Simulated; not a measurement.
Runs of the program on GdO. The structure is hexagonal, space group P-6m2 (No. 187). The conventional cell has a = 3.113 Å, b = 3.113 Å, c = 3.038 Å, α = 90.00°, β = 90.00°, γ = 120.00°. Around Gd (site symmetry -6m2) lie 6 O at 2.35 Å. O (site symmetry -6m2) has 6 Gd at 2.35 Å as nearest neighbours. The cell comes from a database or a generator and needn't be the stable form of this composition.

| task | level | spin | U | points for each segment of the path | hubbard projectors | double counting | gap on the mesh (eV) | pressure (GPa) | moment (μB) |
| --- | --- | --- | --- | --- | --- | --- | --- | --- | --- |
| band structure | LDA+U | collinear, ferromagnetic start | Gd f U = 6 eV | 14 | ortho-atomic (the default) | fll (the default) | none | (c) | 7.48 |
| band structure | LDA+U | collinear, ferromagnetic start | Gd f U = 1 eV | 14 | ortho-atomic (the default) | fll (the default) | none | 17.7 | (b) |
| band structure | LDA+U | collinear, ferromagnetic start | Gd f U = 2 eV | 14 | ortho-atomic (the default) | fll (the default) | none | (a) | 7.30 |
| band structure | LDA+U | collinear, ferromagnetic start | Gd f U = 5 eV | 14 | ortho-atomic (the default) | fll (the default) | none | 20.6 | 7.46 |
| single point | PBE | off | - | - | - | - | none | 18.8 | - |
| single point | PBE | collinear, random start | - | - | - | - | none | 31.1 | 7.12 |
| single point | PBE | collinear, ferromagnetic start | - | - | - | - | none | 31.1 | 7.12 |
| band structure | LDA+U | collinear, ferromagnetic start | Gd f U = 8 eV | 14 | ortho-atomic (the default) | fll (the default) | none | 21.9 | 7.50 |
| band structure | LDA+U | collinear, ferromagnetic start | Gd f U = 4 eV | 14 | ortho-atomic (the default) | fll (the default) | none | 20.1 | 7.43 |
| band structure | LDA | collinear, ferromagnetic start | - | 14 | - | - | none | 16.7 | 6.96 |
| band structure | LDA+U | collinear, ferromagnetic start | Gd f U = 3 eV | 14 | ortho-atomic (the default) | fll (the default) | none | 19.4 | 7.38 |

Alike in all rows: potentials or basis built-in PAW; cell as given; k mesh 10 × 10 × 9; cutoff (eV) 420; smearing fermi-dirac 0.05 eV.

Question: Fill in the values left out.

Answer: (a) 18.6; (b) 7.13; (c) 21.1.

Caveats: spin-orbit coupling is left out, which moves the levels of the heavy elements (some runs); a cell with one magnetic atom can't hold antiferromagnetic order, which such compounds often take (some runs); the PAW data sets come from PBE, with cores solved anew for the run's functional, which leaves a small shift of forces and pressure (some runs); the magnetic or orbital state may not be the lowest (some runs); without U or exact exchange the f levels are misplaced, which can close gaps and shift moments and volumes (some runs); the pressure on the cell as given is tens of GPa (some runs).

A k mesh can miss the band edges, and the runs leave out spin-orbit coupling on Gd.

A gap of «none» marks a metal or a gap under the smearing width.

Wall-clock times with 2 atoms in the input: PBE single point (3 runs), 2.2 to 11 s each; LDA+U band structure (7 runs), 10 to 12 s each; LDA band structure, 12 s. They ran on 2 threads of Arm Neoverse V1. Launch command: `dft run input.yaml --threads 2 --pin off --max-ram 5632MiB --backend cpu --events-out ev --progress --plain --runs-dir out`. The times give a sense of scale, and aren't a controlled comparison. The hosts were shared with other jobs. The program was a development build.
